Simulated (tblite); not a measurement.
# A workflow on GaGeH3ClF (SMILES [F][Ga]([Cl])[GeH3])

Wanted: a geometry optimisation (GFN1-xTB), then the harmonic vibrations, then the response to a field, then the charge distribution of GaGeH3ClF. 

The calculation is run with tblite 0.8.0.

4 further runs of the same task are left out: 4 set aside as unsound or not needed.

## (1) Starting point

The species is GaGeH3ClF (7 atoms), meant as a singlet with charge 0. As SMILES, `[F][Ga]([Cl])[GeH3]`. The coordinates come from a PBE0-D4/def2-TZVP relaxation. The run starts from this shape.

Bond lengths: F1–Ga2 1.752 Å, Ga2–Cl3 2.137 Å, Ga2–Ge4 2.424 Å, Ge4–H5 1.532 Å, Ge4–H6 1.534 Å, Ge4–H7 1.533 Å. Angles: F1–Ga2–Cl3 112.0°, F1–Ga2–Ge4 121.3°, Cl3–Ga2–Ge4 126.8°, Ga2–Ge4–H5 109.5°, Ga2–Ge4–H6 108.5°, Ga2–Ge4–H7 109.1°, H5–Ge4–H6 109.9°, H5–Ge4–H7 110.3°, H6–Ge4–H7 109.6°.

## (2) A geometry optimisation at GFN1-xTB (run 1)

Input file script.py:

```python
# GFN1-xTB geometry optimisation with ASE
import json
import numpy as np
from ase.io.zmatrix import parse_zmatrix
from tblite.ase import TBLite
from ase.units import kcal, mol as mol_
from ase.units import Debye
from ase.optimize import BFGS

molecule = parse_zmatrix("""
F
Ga 1 1.752202
Cl 2 2.137178 1 111.96419
Ge 2 2.423647 1 121.26548 3 -179.62425
H 4 1.532378 2 109.52259 1 -168.42055
H 4 1.534258 5 109.87785 2 119.03895
H 4 1.533349 5 110.25885 6 120.85111
""")
start = molecule.get_positions()

molecule.calc = TBLite(method="GFN1-xTB", charge=0, accuracy=0.1, verbosity=0)
opt = BFGS(molecule, trajectory="opt.traj", logfile="-")
done = opt.run(fmax=0.005, steps=500)
print("converged:", done, "after", opt.nsteps, "steps")
print(f"Potential energy: {molecule.get_potential_energy() / (kcal / mol_):.6f} kcal/mol")
print(f"Dipole: {np.linalg.norm(molecule.get_dipole_moment()) / Debye:.4f} D")
print("Charges:", np.round(molecule.get_charges(), 4))
print("Final positions (angstrom):")
for a in molecule:
    print(f"{a.symbol:<2} {a.x:12.6f} {a.y:12.6f} {a.z:12.6f}")
print(f"largest displacement {np.linalg.norm(molecule.positions - start, axis=1).max():.4f} angstrom")
json.dump(dict(energy=molecule.get_potential_energy(), forces=molecule.get_forces().tolist(), dipole=molecule.get_dipole_moment().tolist(), charges=molecule.get_charges().tolist(),
               symbols=molecule.get_chemical_symbols(), start=start.tolist(), final=molecule.positions.tolist(), success=bool(done)), open("results.json", "w"))
```

Launch:

```bash
$ python script.py
```

Standard output:

```text
Step     Time          Energy          fmax
BFGS:    0 hh:mm:ss     -383.896337        0.496365
BFGS:    1 hh:mm:ss     -383.909928        0.421445
BFGS:    2 hh:mm:ss     -383.934191        0.350338
BFGS:    3 hh:mm:ss     -383.937291        0.319482
BFGS:    4 hh:mm:ss     -383.943852        0.165688
BFGS:    5 hh:mm:ss     -383.945277        0.127093
BFGS:    6 hh:mm:ss     -383.947377        0.157308
BFGS:    7 hh:mm:ss     -383.948129        0.121198
BFGS:    8 hh:mm:ss     -383.948961        0.119734
BFGS:    9 hh:mm:ss     -383.949476        0.087073
[... 20 lines of this table left out ...]
BFGS:   30 hh:mm:ss     -383.950850        0.023634
BFGS:   31 hh:mm:ss     -383.950877        0.014631
BFGS:   32 hh:mm:ss     -383.950887        0.005937
BFGS:   33 hh:mm:ss     -383.950889        0.003443
converged: True after 33 steps
Potential energy: -8854.117904 kcal/mol
Dipole: 3.5909 D
Charges: [-0.3581  0.4876 -0.147   0.1077 -0.0348 -0.029  -0.0264]
Final positions (angstrom):
F     -0.008554     0.051528     0.001177
Ga     1.729525     0.005312     0.019408
Cl     2.555869     1.990196    -0.023311
Ge     2.970532    -2.044999    -0.005810
H      4.431169    -1.796654     0.273313
H      2.917492    -2.732668    -1.345074
H      2.510533    -3.069546     0.996126
largest displacement 0.1068 angstrom
```

It took 1.2 s on 1 thread of Arm Neoverse N1, shared host.

Step by step:

```tsv
step	energy from the first frame kept (eV)	largest force (eV/Å)
0	0.0000	0.4964
2	-0.0379	0.3503
4	-0.0475	0.1657
6	-0.0510	0.1573
8	-0.0526	0.1197
10	-0.0534	0.0408
12	-0.0536	0.0355
14	-0.0539	0.0554
16	-0.0542	0.0409
18	-0.0543	0.0069
20	-0.0543	0.0091
22	-0.0543	0.0248
24	-0.0544	0.0290
26	-0.0544	0.0100
28	-0.0545	0.0147
30	-0.0545	0.0236
32	-0.0546	0.0059
33	-0.0546	0.0034
```

After the run. Bond lengths: F1–Ga2 1.739 Å, Ga2–Cl3 2.150 Å, Ga2–Ge4 2.397 Å, Ge4–H5 1.508 Å, Ge4–H6 1.506 Å, Ge4–H7 1.505 Å. Angles: F1–Ga2–Cl3 111.1°, F1–Ga2–Ge4 122.7°, Cl3–Ga2–Ge4 126.2°, Ga2–Ge4–H5 111.0°, Ga2–Ge4–H6 112.4°, Ga2–Ge4–H7 114.7°, H5–Ge4–H6 105.9°, H5–Ge4–H7 106.6°, H6–Ge4–H7 105.7°.

## (3) Vibrational wavenumbers at GFN1-xTB (run 2)

Input file start.xyz:

```xyz
7

F     -0.008554     0.051528     0.001177
Ga     1.729525     0.005312     0.019408
Cl     2.555869     1.990196    -0.023311
Ge     2.970532    -2.044999    -0.005810
H      4.431169    -1.796654     0.273313
H      2.917492    -2.732668    -1.345074
H      2.510533    -3.069546     0.996126
```

Input file calc.py:

```python
import json
import numpy as np
from ase.io import read
from tblite.ase import TBLite
from ase.units import Debye
from ase.vibrations import Infrared
from ase.thermochemistry import IdealGasThermo

mol = read("start.xyz")
start = mol.get_positions()

mol.calc = TBLite(method="GFN1-xTB", multiplicity=1, accuracy=0.1, verbosity=0)
print(f"E: {mol.get_potential_energy():.6f} eV")
print(f"Dipole: {np.linalg.norm(mol.get_dipole_moment()) / Debye:.4f} D")
for a, q in zip(mol, mol.get_charges()):
    print(f"{a.symbol}{a.index + 1} {q:+.4f}")
vib = Infrared(mol, delta=0.005, nfree=2)
vib.run()
vib.summary()
nvib = 3 * len(mol) - 6
keep = np.sort(np.argsort(np.abs(vib.get_energies()))[-nvib:])  # drop translations and rotations, keep imaginary modes
hnu = vib.get_energies()[keep]
thermo = IdealGasThermo(vib_energies=hnu, potentialenergy=mol.get_potential_energy(), atoms=mol, geometry="nonlinear",
                        symmetrynumber=1, spin=0.0, ignore_imag_modes=True)
G = thermo.get_gibbs_energy(temperature=298.15, pressure=101325.0)
H, S = thermo.get_enthalpy(298.15, verbose=False), thermo.get_entropy(298.15, 101325.0, verbose=False)
json.dump(dict(energy=mol.get_potential_energy(), forces=mol.get_forces().tolist(), dipole=mol.get_dipole_moment().tolist(), charges=mol.get_charges().tolist(),
               symbols=mol.get_chemical_symbols(), start=start.tolist(), final=mol.positions.tolist(), hnu=[[e.real, e.imag] for e in hnu], G=G, H=H, S=S, zpe=thermo.get_ZPE_correction(), intensities=vib.intensities[keep].tolist()), open("results.json", "w"))
```

Launch:

```bash
$ python calc.py
```

Standard output:

```text
E: -383.950889 eV
Dipole: 3.5909 D
[... 17 lines left out ...]
Zero-point energy: 0.665 eV
Static dipole moment: 3.591 D
[... 2 lines left out ...]
UserWarning: 1 imag modes removed
  warn(f"{n_imag} imag modes removed", UserWarning)
[... 17 lines left out ...]
Entropy components at T = 298.15 K and P = 101325.0 Pa:
=================================================
{"":15s}{"S":13s}     {"T*S:13s}
S_trans (1 bar)    0.0018130 eV/K        0.541 eV
S_rot              0.0012525 eV/K        0.373 eV
S_elec             0.0000000 eV/K        0.000 eV
S_vib              0.0007851 eV/K        0.234 eV
S (1 bar -> P)    -0.0000011 eV/K       -0.000 eV
-------------------------------------------------
S                  0.0038495 eV/K        1.148 eV
=================================================

Free energy components at T = 298.15 K and P = 101325.0 Pa:
=======================
    H       -383.069 eV
 -T*S         -1.148 eV
-----------------------
    G       -384.216 eV
=======================
```

Run time: 1.7 s. Hardware: 1 thread of Arm Neoverse N1, shared host.

## (4) The polarisability at GFN1-xTB (run 3)

Input file molecule.xyz:

```xyz
7

F     -0.008554     0.051528     0.001177
Ga     1.729525     0.005312     0.019408
Cl     2.555869     1.990196    -0.023311
Ge     2.970532    -2.044999    -0.005810
H      4.431169    -1.796654     0.273313
H      2.917492    -2.732668    -1.345074
H      2.510533    -3.069546     0.996126
```

Input file script.py:

```python
"""GFN1-xTB finite-field polarizability"""
import json
import numpy as np
from tblite.interface import Calculator
from tblite.library import ffi
from tblite.interface import symbols_to_numbers

symbols = list(map(str, np.loadtxt("molecule.xyz", skiprows=2, usecols=0, dtype=str, ndmin=1)))
numbers = np.array(symbols_to_numbers(symbols))
positions = np.loadtxt("molecule.xyz", skiprows=2, usecols=(1, 2, 3), ndmin=2) / 0.52917721

def dipole(field):
    tb = Calculator("GFN1-xTB", numbers, positions, charge=0, uhf=0)
    tb.set("verbosity", 0)
    tb.set("accuracy", 0.01)
    tb.add("electric-field", ffi.new("double[3]", list(field)))
    return tb.singlepoint()

F = 0.001  # field step, atomic units
result = dipole([0.0, 0.0, 0.0])
alpha = np.array([(dipole(F * v).get('dipole') - dipole(-F * v).get('dipole')) / (2 * F) for v in np.eye(3)])
print(f"E = {result.get('energy'):.8f} Eh")
print("polarizability tensor (bohr^3)")
for row in alpha:
    print("".join(f"{v:12.4f}" for v in row))
w = np.linalg.eigvalsh((alpha + alpha.T) / 2)
print("principal values", np.round(w, 3), " isotropic %.3f" % w.mean())
out = {k: np.asarray(result.get(k)).tolist() for k in ("energy", "gradient", "charges", "dipole", "orbital-energies", "orbital-occupations")}
out.update(symbols=symbols, positions=(positions * 0.529177210903).tolist(), alpha=alpha.tolist())
json.dump(out, open("results.json", "w"))
```

Launch:

```bash
$ python script.py
```

Standard output:

```text
E = -14.10993503 Eh
polarizability tensor (bohr^3)
     85.5506     -5.6638     -0.2364
     -5.6634    127.1143      0.0238
     -0.2361      0.0234     80.4382
principal values [ 80.426  84.805 127.872]  isotropic 97.701
```

Wall time 0.26 s (1 thread of Arm Neoverse N1, shared host).

## (5) Energy and one-electron properties at GFN1-xTB (run 4)

molecule.xyz is that of step 4.

Input file job.py:

```python
"""GFN1-xTB solvation energies"""
import json
import numpy as np
from tblite.interface import Calculator
from tblite.interface import symbols_to_numbers

symbols = list(map(str, np.loadtxt("molecule.xyz", skiprows=2, usecols=0, dtype=str, ndmin=1)))
numbers = np.array(symbols_to_numbers(symbols))
positions = np.loadtxt("molecule.xyz", skiprows=2, usecols=(1, 2, 3), ndmin=2) / 0.52917721

def energy(solvent=None):
    tb = Calculator("GFN1-xTB", numbers, positions, charge=0, uhf=0)
    tb.set("verbosity", 0)
    if solvent:
        tb.add("alpb-solvation", solvent)
    return tb.singlepoint()

result = energy()
solvents = ["ch2cl2", "phenol", "methanol", "hexane", "dmf", "dioxane", "benzene", "furane"]
runs = [energy(s) for s in solvents]
print(f"gas phase: E = {result.get('energy'):.8f} Eh, dipole {np.linalg.norm(result.get('dipole')) * 2.541746:.3f} D")
print("solvent          dG(solv)/eV   dipole/D")
for s, x in zip(solvents, runs):
    print(f"{s:<14} {(x.get('energy') - result.get('energy')) * 27.211386:12.4f} {np.linalg.norm(x.get('dipole')) * 2.541746:12.3f}")
out = {k: np.asarray(result.get(k)).tolist() for k in ("energy", "gradient", "charges", "dipole", "orbital-energies", "orbital-occupations")}
out.update(symbols=symbols, positions=(positions * 0.529177210903).tolist(), state_energies=[float(x.get("energy")) for x in runs], state_dipoles=[float(np.linalg.norm(x.get("dipole"))) for x in runs])
json.dump(out, open("results.json", "w"))
```

Launch:

```bash
$ python job.py
```

Standard output:

```text
gas phase: E = -14.10993503 Eh, dipole 3.591 D
solvent          dG(solv)/eV   dipole/D
ch2cl2              -0.3156        4.095
phenol              -0.3367        4.199
methanol            -0.2791        4.184
hexane              -0.2325        3.812
dmf                 -0.2743        3.973
dioxane             -0.2503        4.079
benzene             -0.2274        3.980
furane              -0.2463        3.868
```

Run time: 0.28 s. Hardware: 1 thread of Arm Neoverse N1, shared host.

Atomic charges (e):

```tsv
atom	Mulliken
F1	-0.358
Ga2	+0.488
Cl3	-0.147
Ge4	+0.108
H5	-0.035
H6	-0.029
H7	-0.026
```

## (6) Results

| quantity | value |
| --- | --- |
| run 1, GFN1-xTB: total energy at the end | -14.10993 Eh |
| run 1, GFN1-xTB: dipole moment | 3.59 D |
| run 2, GFN1-xTB: largest force on an atom | 0.003 eV/Å |
| run 2, GFN1-xTB: lowest harmonic wavenumber | 33i cm⁻¹ (imaginary) |
| run 2, GFN1-xTB: highest harmonic wavenumber | 2060 cm⁻¹ |
| run 3, GFN1-xTB: total energy | -14.10994 Eh |
| run 3, GFN1-xTB: HOMO energy | -12.04 eV |
| run 3, GFN1-xTB: LUMO energy | -8.14 eV |
| run 3, GFN1-xTB: HOMO–LUMO gap | 3.90 eV |
| run 3, GFN1-xTB: mean static polarisability | 97.7 bohr³ |

The optimisation (run 1, GFN1-xTB) took 33 steps and changed the energy by -0.055 eV. 1 mode is imaginary (lowest 33i cm⁻¹); so small a value may be numerical noise or a very soft motion. Mulliken charges (run 3, GFN1-xTB) run from -0.36 on F1 to +0.49 on Ga2. Mulliken charges (run 4, GFN1-xTB) run from -0.36 on F1 to +0.49 on Ga2.
